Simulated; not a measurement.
# HfGa3: a trial structure relaxed, part 2 of 2

Where does HfGa3 go from the start given, BiF3 (D0_3) type (Fm-3m, No. 225)?

DFT PBE, scalar-relativistic, plane waves, PAW. The steps go on from the part before.

## (3) Relaxing cell and atoms

Contents of input.yaml:

```yaml
crystal:
  lattice:
    - [0.0, 3.3137621918, 3.3137621918]
    - [3.3137621918, 0.0, 3.3137621918]
    - [3.3137621918, 3.3137621918, 0.0]
  atoms:
    - { symbol: Hf, position: [0.0, 0.0, 0.0] }
    - { symbol: Ga, position: [0.5, 0.5, 0.5] }
    - { symbol: Ga, position: [0.25, 0.25, 0.25] }
    - { symbol: Ga, position: [0.75, 0.75, 0.75] }
basis:
  ecutwfc: 420
kpoints:
  mp_grid: { grid: [12, 12, 12] }
hamiltonian:
  xc: pbe
scf:
  occupations: { method: gaussian, width: 0.1 }
output:
  forces: true
  stress: true
  eigenvalues: true
relax:
  adjacent_minimum: "off"
  f_tol: 0.01
  max_steps: 80
  cell: { stress_tol: 0.05 }
```

On the command line:

```sh
$ dft run input.yaml --threads 1 --pin off --max-ram 2560MiB --backend cpu --events-out ev --progress --plain --runs-dir out
```

The program printed:

```text
Warning: RAYON_NUM_THREADS=1 ignored (pool sized by the plan → 1); use --threads N
Engine: dft, aarch64-unknown-linux-gnu
Pseudopotentials: kind: paw
Pseudopotential: Hf, paw, valence charge 26, recommended cutoff 420 eV (normal), Hf.paw
Pseudopotential: Ga, paw, valence charge 13, recommended cutoff 420 eV (normal), Ga.paw
Functional definition: PBE
  parameter kappa = 0.804
  parameter beta = 0.06672455060314922
  exchange = pbe_x(kappa = kappa, mu = beta*pi^2/3)
  correlation = pbe_c(beta = beta)
Crystal: 4 atoms, lattice volume = 72.777 Å³
Basis set: ecut = 420 eV, 1411 PW (Γ), exchange–correlation on 64×64×64 points (8 copies of the dense FFT grid, shifted against one another)
Bands: 39, of which v1, the nominal top of the filled ones, is band 33 counted from 1 (32 counted from 0)
Symmetry: 48 space group operations
Space group: Fm-3m (ITA 225), of the structure as read, at distance tolerance 4.2e-5 Å
k-points: 72 of 1728
Non-local potential: Hf, projectors of the file, l = 0: 3, l = 1: 2, l = 2: 2, l = 3: 3
Non-local potential: Ga, projectors of the file, l = 0: 2, l = 1: 2, l = 2: 3, l = 3: 1
PAW form: soft (Blöchl's): semilocal exchange-correlation on the pseudo side does not see the compensation charge
PAW one-centre angular grid: Hf, 590 points (default); XC on 64 Gauss nodes
PAW one-centre angular grid: Ga, 590 points (default); XC on 64 Gauss nodes
Initial density: superposition of atomic densities (neutral atoms: chi_scale 0, normalization atom), corrected by the library's trained network
Initial wavefunctions: pseudopotential atomic-orbital guess
Functional: x = pbe(κ = 0.804, μ = 0.2195149727645171), c = pbe(β = 0.06672455060314922)
SCF iter   1: F=—  HF=-27070.152577 eV  |F-HF|=—  |Δ(HF+E_count)|=         —  Δρ=3.35e-3  dr2=6.08e-3  ethr=1.77e-3  ⟨swp⟩=5.9  Hψ=9374  notcnv=0
preconditioner: auto → Kerker (q_TF=auto, 2.677 Å⁻¹)  [metal: Δε(μ)=0.008 eV  Ē_g=16.197 eV  σ=0.100 eV  W_gap=0.05  n_scr=14 (ndim 8)  ℏωp=34.5 eV  f_vac=0.000  D(μ)=2.55/eV (n_scr^D=14)]
SCF iter   2: F=—  HF=-27070.152442 eV  |F-HF|=—  |Δ(HF+E_count)|=   1.35e-4  Δρ=1.98e-3  dr2=1.94e-3  ethr=9.35e-6  ⟨swp⟩=2.0  Hψ=3855  notcnv=0
SCF iter   3: F=—  HF=-27070.152479 eV  |F-HF|=—  |Δ(HF+E_count)|=   3.68e-5  Δρ=5.57e-4  dr2=2.24e-4  ethr=2.98e-6  ⟨swp⟩=2.0  Hψ=4766  notcnv=0
SCF iter   4: F=—  HF=-27070.152368 eV  |F-HF|=—  |Δ(HF+E_count)|=   1.11e-4  Δρ=2.28e-4  dr2=5.43e-5  ethr=3.45e-7  ⟨swp⟩=2.0  Hψ=4778  notcnv=0
SCF iter   5: F=—  HF=-27070.152363 eV  |F-HF|=—  |Δ(HF+E_count)|=   5.39e-6  Δρ=5.30e-5  dr2=1.83e-6  ethr=8.35e-8  ⟨swp⟩=2.0  Hψ=3699  notcnv=0
SCF iter   6: F=—  HF=-27070.152361 eV  |F-HF|=—  |Δ(HF+E_count)|=   2.30e-6  Δρ=2.41e-5  dr2=1.94e-7  ethr=2.82e-9  ⟨swp⟩=2.9  Hψ=5382  notcnv=0
SCF iter   7: F=-27070.152361 eV  HF=-27070.152361 eV  |F-HF|=3.27e-9  |Δ(HF+E_count)|=   1.75e-7  Δρ=9.27e-6  dr2=2.91e-8  ethr=1.54e-10  ⟨swp⟩=7.5  Hψ=12104  notcnv=0
SCF 1 converged in 7 iterations: F = -27070.152361 eV  dr2 = 2.91e-8
relax step   1: F+E_penalty+E_count = -27070.15236075 eV  Δ(F+E_penalty+E_count) = +0.000e0 eV  max|allowed force component| = 4.395e-17 eV/Å  Δτ_max = 0.0000 Å  P = +2.750 GPa  Ω = 72.777 Å³  (7 SCF iters, dr2 threshold 1.00e-7 eV, accepted)
Crystal: 4 atoms, lattice volume = 77.522 Å³
Basis set: ecut = 420 eV, 1459 PW (Γ), exchange–correlation on 64×64×64 points (8 copies of the dense FFT grid, shifted against one another)
Initial density: handed on by an earlier stage of this run
Initial wavefunctions: those handed on with the density
iter 1 solved again at ethr=7.92e-5 eV; its pass at ethr=3.10e-3 eV (dr2=5.15e-2 eV) is discarded
SCF iter   1: F=—  HF=-27070.171469 eV  |F-HF|=—  |Δ(HF+E_count)|=         —  Δρ=5.03e-3  dr2=5.13e-2  ethr=7.92e-5  ⟨swp⟩=1.6  Hψ=13210  notcnv=0
preconditioner: auto → Kerker (q_TF=auto, 2.649 Å⁻¹)  [metal: Δε(μ)=0.035 eV  Ē_g=16.083 eV  σ=0.100 eV  W_gap=0.19  n_scr=26 (ndim 8)  ℏωp=33.5 eV  f_vac=0.000  D(μ)=2.25/eV (n_scr^D=14)]
SCF iter   2: F=—  HF=-27070.161167 eV  |F-HF|=—  |Δ(HF+E_count)|=   1.03e-2  Δρ=2.40e-3  dr2=1.10e-2  ethr=7.90e-5  ⟨swp⟩=2.6  Hψ=4696  notcnv=0
SCF iter   3: F=—  HF=-27070.158209 eV  |F-HF|=—  |Δ(HF+E_count)|=   2.96e-3  Δρ=1.20e-3  dr2=1.64e-3  ethr=1.69e-5  ⟨swp⟩=2.0  Hψ=4852  notcnv=0
SCF iter   4: F=—  HF=-27070.157519 eV  |F-HF|=—  |Δ(HF+E_count)|=   6.89e-4  Δρ=3.52e-4  dr2=1.27e-4  ethr=2.52e-6  ⟨swp⟩=2.0  Hψ=4876  notcnv=0
SCF iter   5: F=—  HF=-27070.157519 eV  |F-HF|=—  |Δ(HF+E_count)|=   8.78e-7  Δρ=1.52e-4  dr2=1.14e-5  ethr=1.96e-7  ⟨swp⟩=2.0  Hψ=5157  notcnv=0
SCF iter   6: F=—  HF=-27070.157517 eV  |F-HF|=—  |Δ(HF+E_count)|=   2.06e-6  Δρ=7.32e-5  dr2=3.73e-6  ethr=1.76e-8  ⟨swp⟩=3.0  Hψ=5646  notcnv=0
SCF iter   7: F=—  HF=-27070.157510 eV  |F-HF|=—  |Δ(HF+E_count)|=   6.37e-6  Δρ=1.88e-5  dr2=2.84e-7  ethr=6.15e-10  ⟨swp⟩=4.7  Hψ=14579  notcnv=0
SCF iter   8: F=-27070.157510 eV  HF=-27070.157510 eV  |F-HF|=9.35e-8  |Δ(HF+E_count)|=   4.70e-7  Δρ=6.42e-6  dr2=3.01e-8  ethr=4.37e-10  ⟨swp⟩=5.4  Hψ=11188  notcnv=0
SCF 2 converged in 8 iterations: F = -27070.157510 eV  dr2 = 3.01e-8
relax step   2: F+E_penalty+E_count = -27070.15750961 eV  Δ(F+E_penalty+E_count) = -5.149e-3 eV  max|allowed force component| = 7.864e-17 eV/Å  Δτ_max = 0.0000 Å  P = -2.033 GPa  Ω = 77.522 Å³  energy of the carried Pulay correction = -1.444e-3 eV  (8 SCF iters, dr2 threshold 4.00e-7 eV, accepted)
Crystal: 4 atoms, lattice volume = 75.432 Å³
iter 1 solved again at ethr=1.33e-5 eV; its pass at ethr=3.10e-3 eV (dr2=8.65e-3 eV) is discarded
SCF iter   1: F=—  HF=-27070.174835 eV  |F-HF|=—  |Δ(HF+E_count)|=         —  Δρ=2.12e-3  dr2=8.67e-3  ethr=1.33e-5  ⟨swp⟩=1.3  Hψ=12571  notcnv=0
preconditioner: auto → Kerker (q_TF=auto, 2.661 Å⁻¹)  [metal: Δε(μ)=0.011 eV  Ē_g=16.062 eV  σ=0.100 eV  W_gap=0.06  n_scr=26 (ndim 8)  ℏωp=33.9 eV  f_vac=0.000  D(μ)=2.52/eV (n_scr^D=14)]
SCF iter   2: F=—  HF=-27070.173120 eV  |F-HF|=—  |Δ(HF+E_count)|=   1.71e-3  Δρ=9.79e-4  dr2=1.71e-3  ethr=1.33e-5  ⟨swp⟩=2.7  Hψ=4718  notcnv=0
SCF iter   3: F=—  HF=-27070.172647 eV  |F-HF|=—  |Δ(HF+E_count)|=   4.73e-4  Δρ=4.95e-4  dr2=2.92e-4  ethr=2.62e-6  ⟨swp⟩=2.0  Hψ=4856  notcnv=0
SCF iter   4: F=—  HF=-27070.172526 eV  |F-HF|=—  |Δ(HF+E_count)|=   1.21e-4  Δρ=1.49e-4  dr2=2.15e-5  ethr=4.49e-7  ⟨swp⟩=2.0  Hψ=4871  notcnv=0
SCF iter   5: F=—  HF=-27070.172527 eV  |F-HF|=—  |Δ(HF+E_count)|=   8.87e-7  Δρ=6.68e-5  dr2=1.60e-6  ethr=3.31e-8  ⟨swp⟩=2.0  Hψ=5156  notcnv=0
SCF iter   6: F=—  HF=-27070.172525 eV  |F-HF|=—  |Δ(HF+E_count)|=   2.12e-6  Δρ=3.57e-5  dr2=6.50e-7  ethr=6.15e-10  ⟨swp⟩=6.8  Hψ=13374  notcnv=0
SCF iter   7: F=-27070.172525 eV  HF=-27070.172525 eV  |F-HF|=1.34e-7  |Δ(HF+E_count)|=   2.93e-7  Δρ=8.73e-6  dr2=5.83e-8  ethr=6.15e-10  ⟨swp⟩=4.6  Hψ=10782  notcnv=0
SCF 3 converged in 7 iterations: F = -27070.172525 eV  dr2 = 5.83e-8
relax step   3: F+E_penalty+E_count = -27070.17252473 eV  Δ(F+E_penalty+E_count) = -1.502e-2 eV  max|allowed force component| = 5.089e-17 eV/Å  Δτ_max = 0.0000 Å  P = -0.126 GPa  Ω = 75.432 Å³  energy of the carried Pulay correction = -8.193e-4 eV  (7 SCF iters, dr2 threshold 4.00e-7 eV, accepted)
Crystal: 4 atoms, lattice volume = 75.298 Å³
iter 1 solved again at ethr=7.08e-8 eV; its pass at ethr=3.10e-3 eV (dr2=4.60e-5 eV) is discarded
SCF iter   1: F=—  HF=-27070.172630 eV  |F-HF|=—  |Δ(HF+E_count)|=         —  Δρ=1.42e-4  dr2=3.93e-5  ethr=7.08e-8  ⟨swp⟩=2.0  Hψ=12081  notcnv=0
preconditioner: auto → Kerker (q_TF=auto, 2.662 Å⁻¹)  [metal: Δε(μ)=0.018 eV  Ē_g=16.092 eV  σ=0.100 eV  W_gap=0.10  n_scr=26 (ndim 8)  ℏωp=34.0 eV  f_vac=0.000  D(μ)=2.46/eV (n_scr^D=14)]
SCF iter   2: F=—  HF=-27070.172618 eV  |F-HF|=—  |Δ(HF+E_count)|=   1.22e-5  Δρ=6.97e-5  dr2=8.91e-6  ethr=6.05e-8  ⟨swp⟩=2.0  Hψ=3499  notcnv=0
SCF iter   3: F=—  HF=-27070.172616 eV  |F-HF|=—  |Δ(HF+E_count)|=   2.30e-6  Δρ=2.86e-5  dr2=9.61e-7  ethr=1.37e-8  ⟨swp⟩=2.0  Hψ=4860  notcnv=0
SCF iter   4: F=—  HF=-27070.172615 eV  |F-HF|=—  |Δ(HF+E_count)|=   4.11e-7  Δρ=9.32e-6  dr2=8.50e-8  ethr=1.48e-9  ⟨swp⟩=2.0  Hψ=4878  notcnv=0
SCF iter   5: F=-27070.172615 eV  HF=-27070.172615 eV  |F-HF|=2.99e-8  |Δ(HF+E_count)|=   8.05e-9  Δρ=3.95e-6  dr2=1.05e-8  ethr=6.09e-11  ⟨swp⟩=4.4  Hψ=10267  notcnv=0
SCF 4 converged in 5 iterations: F = -27070.172615 eV  dr2 = 1.05e-8
relax step   4: F+E_penalty+E_count = -27070.17261531 eV  Δ(F+E_penalty+E_count) = -9.057e-5 eV  max|allowed force component| = 6.476e-17 eV/Å  Δτ_max = 0.0000 Å  P = +0.007 GPa  Ω = 75.298 Å³  energy of the carried Pulay correction = -7.787e-4 eV  (5 SCF iters, dr2 threshold 3.96e-8 eV, accepted)
Initial wavefunctions: pseudopotential atomic-orbital guess (no wavefunctions were taken with the density)
iter 1 solved again at ethr=5.74e-9 eV; its pass at ethr=3.10e-3 eV (dr2=3.73e-6 eV) is discarded
SCF iter   1: F=—  HF=-27070.173020 eV  |F-HF|=—  |Δ(HF+E_count)|=         —  Δρ=3.77e-4  dr2=2.58e-6  ethr=5.74e-9  ⟨swp⟩=3.7  Hψ=18030  notcnv=0
preconditioner: auto → Kerker (q_TF=auto, 2.662 Å⁻¹)  [metal: Δε(μ)=0.019 eV  Ē_g=16.094 eV  σ=0.100 eV  W_gap=0.11  n_scr=26 (ndim 8)  ℏωp=34.0 eV  f_vac=0.000  D(μ)=2.45/eV (n_scr^D=14)]
SCF iter   2: F=—  HF=-27070.173288 eV  |F-HF|=—  |Δ(HF+E_count)|=   2.68e-4  Δρ=1.95e-4  dr2=1.17e-6  ethr=3.97e-9  ⟨swp⟩=2.0  Hψ=4392  notcnv=0
SCF iter   3: F=—  HF=-27070.173375 eV  |F-HF|=—  |Δ(HF+E_count)|=   8.72e-5  Δρ=5.50e-5  dr2=8.61e-8  ethr=1.79e-9  ⟨swp⟩=2.0  Hψ=4646  notcnv=0
SCF iter   4: F=—  HF=-27070.173383 eV  |F-HF|=—  |Δ(HF+E_count)|=   7.39e-6  Δρ=6.79e-6  dr2=5.38e-9  ethr=1.32e-10  ⟨swp⟩=2.0  Hψ=5153  notcnv=0
SCF iter   5: F=—  HF=-27070.173383 eV  |F-HF|=—  |Δ(HF+E_count)|=   9.43e-8  Δρ=1.95e-6  dr2=2.15e-9  ethr=8.27e-12  ⟨swp⟩=2.0  Hψ=5153  notcnv=0
SCF iter   6: F=—  HF=-27070.173383 eV  |F-HF|=—  |Δ(HF+E_count)|=   1.56e-9  Δρ=1.60e-6  dr2=1.42e-10  ethr=3.31e-12  ⟨swp⟩=2.0  Hψ=4868  notcnv=0
SCF iter   7: F=-27070.173383 eV  HF=-27070.173383 eV  |F-HF|=0.00e0  |Δ(HF+E_count)|=   5.76e-9  Δρ=6.89e-8  dr2=2.50e-12  ethr=1.00e-12  ⟨swp⟩=4.7  Hψ=10468  notcnv=0
SCF 5 converged in 7 iterations: F = -27070.173383 eV  dr2 = 2.50e-12
relax step   5: F+E_penalty+E_count = -27070.17338292 eV  Δ(F+E_penalty+E_count) = -7.676e-4 eV  max|allowed force component| = 6.476e-17 eV/Å  Δτ_max = 0.0000 Å  P = +0.004 GPa  Ω = 75.298 Å³  stress off target by 4.15e-3 GPa  SCF on the basis re-selected at this cell (its energy is not comparable with the rows above)  (7 SCF iters)
basis re-selected at this cell: Δ(F+E_penalty+E_count) = -7.676e-4 eV, ΔP = -0.002 GPa vs the last step (what re-selecting the basis moved, of the pressure what is left beyond the Pulay correction that the steps carried, after the strain that the cell walked since its last selection, with what the two solves' SCF thresholds leave and, on support functions, any second-order correction that the steps lacked; it is no measure of the basis error at this ecutwfc). This SCF's stress stands 4.15e-3 GPa from its target on what of the cell is left free (relax.cell.stress_tol is 5.00e-2 GPa) and its largest allowed force component is 6.48e-17 eV/Å (relax.f_tol is 1.00e-2 eV/Å): within both
SCF converged after 7 iterations
Free energy (F): -27070.173383 eV
Harris-Foulkes:  -27070.173383 eV  (|F-HF|=0.00e0)
Internal energy: -27070.161119 eV  (E = F + TS)
E sigma→0 (E₀):  -27070.167251 eV
Entropy (-TS):   -0.012264 eV (-3.066 meV/atom)
Fermi energy:    13.709838 eV
--- Per-component energies (eV) ---
  E_band       = -107.534902
  E_kinetic    = 768.907290
  E_local      = -10755.183737  (includes V_loc(G=0)·N_el)
  E_nonlocal   = 22.614941
  E_hartree    = 5046.290223
  E_xc         = -508.578114
  E_vxc        = -441.308995  (∫ρ·V_xc dr)
  E_paw        = -12884.780202  (= ΣΔE_a)
  E_vpaw       = 204.855499  (= ΣTr[D̂ρ^β])
  E_aug_tail   = -0.000274  (compensation charges beyond the density's cutoff)
  E_ewald      = -8759.431246
  E_smearing   = -0.012264  (= −TS)
  E_closure    = -0.000000  (closes the sum)
  Σ components = -27070.173383   (vs F -27070.173383, Δ=0.00e0)
--- Forces (eV/Å), atoms counted from 1 ---
  atom   1  Hf     0.00000000    -0.00000000    -0.00000000
  atom   2  Ga     0.00000000    -0.00000000    -0.00000000
  atom   3  Ga    -0.00000000    -0.00000000     0.00000000
  atom   4  Ga     0.00000000     0.00000000     0.00000000
  max |Σ_I F_I| component: 7.40e-17 eV/Å
--- Stress (GPa, compression-positive) ---
        0.004146      -0.000000      -0.000000
        0.000000       0.004146       0.000000
       -0.000000       0.000000       0.004146
  P = ⅓ Tr σ = 0.0041 GPa (0.041 kbar)
--- Band table (eV; the first three rows and the last of 72) ---
  k-point 0: bands = ["-49.2228", "-17.8680", "-17.8680", "-17.8680", "-1.3898", "-1.3898", "-1.3570", "-1.3570", "-1.3570", "-1.2325", "-1.2325", "-1.2325", "-1.1618", "-1.1618", "-1.1152", "-1.1152", "-1.1152", "-1.0880", "-1.0880", "0.7878", "0.7878", "0.7878", "0.7983", "0.8002", "0.8002", "0.8002", "2.7688", "10.9616", "11.0457", "11.0457", "11.0457", "12.9843", "13.9368", "13.9368", "13.9588", "13.9588", "13.9588", "17.3664", "17.3664"]
  k-point 1: bands = ["-49.2228", "-17.8688", "-17.8681", "-17.8681", "-1.3861", "-1.3861", "-1.3595", "-1.3592", "-1.3592", "-1.2308", "-1.2308", "-1.2288", "-1.1619", "-1.1619", "-1.1181", "-1.1168", "-1.1168", "-1.0888", "-1.0888", "0.7879", "0.7880", "0.7880", "0.7988", "0.8001", "0.8001", "0.8002", "2.8464", "10.0737", "11.0570", "11.0570", "11.7890", "12.5679", "13.3457", "13.3457", "14.6833", "14.6833", "14.7559", "16.6836", "17.2069"]
  k-point 2: bands = ["-49.2228", "-17.8708", "-17.8684", "-17.8684", "-1.3760", "-1.3760", "-1.3656", "-1.3648", "-1.3648", "-1.2261", "-1.2261", "-1.2174", "-1.1630", "-1.1630", "-1.1280", "-1.1209", "-1.1209", "-1.0911", "-1.0911", "0.7880", "0.7886", "0.7886", "0.8000", "0.8000", "0.8002", "0.8002", "3.0780", "9.1140", "11.0633", "11.0633", "11.5416", "12.9520", "12.9520", "13.1963", "15.3271", "15.4684", "15.4684", "16.2159", "16.8159"]
  k-point 71: bands = ["-49.2226", "-17.8755", "-17.8755", "-17.8720", "-1.3888", "-1.3803", "-1.3803", "-1.3476", "-1.3132", "-1.2187", "-1.2124", "-1.2124", "-1.1838", "-1.1804", "-1.1392", "-1.1392", "-1.1166", "-1.1166", "-1.0837", "0.7899", "0.7899", "0.7920", "0.7985", "0.8000", "0.8000", "0.8085", "6.5309", "6.7863", "6.7863", "8.7161", "12.5340", "12.5340", "13.8070", "14.1149", "15.1449", "15.8122", "17.5601", "17.5601", "18.3808"]
--- Relaxed structure (4 steps of the walk, 4 accepted, 1 SCFs on fresh bases) ---
  F+E_penalty+E_count = -27070.17338292 eV   max|allowed force component| = 6.476e-17 eV/Å   (the final SCF, on the basis selected at the relaxed cell)
  cell:  # Å, volume = 75.2979 Å³
    - [-6.000994796554767e-34, 3.351590078125984, 3.351590078125984]
    - [3.351590078125984, -1.080378101349893e-33, 3.351590078125984]
    - [3.351590078125984, 3.351590078125984, -5.174987220909583e-34]
  atoms:
    - { symbol: Hf, position: [-5.205559955253394e-34, 5.237343857578765e-34, 3.910365935494545e-34] }
    - { symbol: Ga, position: [0.5, 0.5, 0.5] }
    - { symbol: Ga, position: [0.25, 0.25, 0.25] }
    - { symbol: Ga, position: [0.7500000000000001, 0.7500000000000001, 0.7500000000000001] }
```

It took 70 s on 1 thread of Arm Neoverse V1, shared host; peak memory 0.46 GiB.

The steps of the relaxation:

```csv
step,E - E(step 1) (eV/cell),largest force component (eV/Å),pressure (GPa),volume (Å³)
1,0.0000,0.0000,2.75,72.78
2,-0.0051,0.0000,-2.03,77.52
3,-0.0202,0.0000,-0.13,75.43
4,-0.0203,0.0000,0.01,75.30
5,-0.0210,0.0000,0.00,75.30
```

Step 1 is the start. Step 5 repeats the geometry before it on a plane-wave basis chosen anew for that cell, so its energy need not be comparable with the rows above.

Lengths and angles in the start's conventional setting:

|  | before | after | change |
| --- | --- | --- | --- |
| a (Å) | 6.628 | 6.703 | +1.1 % |
| b (Å) | 6.628 | 6.703 | +1.1 % |
| c (Å) | 6.628 | 6.703 | +1.1 % |
| volume (Å³/atom) | 18.19 | 18.82 | +3.5 % |
| shortest distance (Å) | 2.870 | 2.903 | +1.1 % |
| space group (0.01 Å) | Fm-3m | Fm-3m | same |

Forces and stress were held to the start's 48 operations: a distortion of lower symmetry was not tested.

## (4) Results

The summary covers parts 1 to 2. Changes of volume or cell count from the first structure of part 1.

Formation energies count from the elements, computed with the same settings in runs not shown here.

```
                          quantity                                                                      value
               cell (conventional)  a = 6.703 Å, b = 6.703 Å, c = 6.703 Å, α = 90.00°, β = 90.00°, γ = 90.00°
                       space group                                                            Fm-3m (No. 225)
                            volume                                                              18.82 Å³/atom
                   gap on the mesh                                                               none (metal)
formation energy from the elements                                                             +0.064 eV/atom
```

What this shows: The space group stayed Fm-3m, and from the first guess the volume went from 18.19 to 18.82 Å³/atom. The formation energy of +0.06 eV/atom is positive, so the elements lie lower than this structure; another structure of the compound can lie lower. Spin-orbit coupling is left out for Hf.
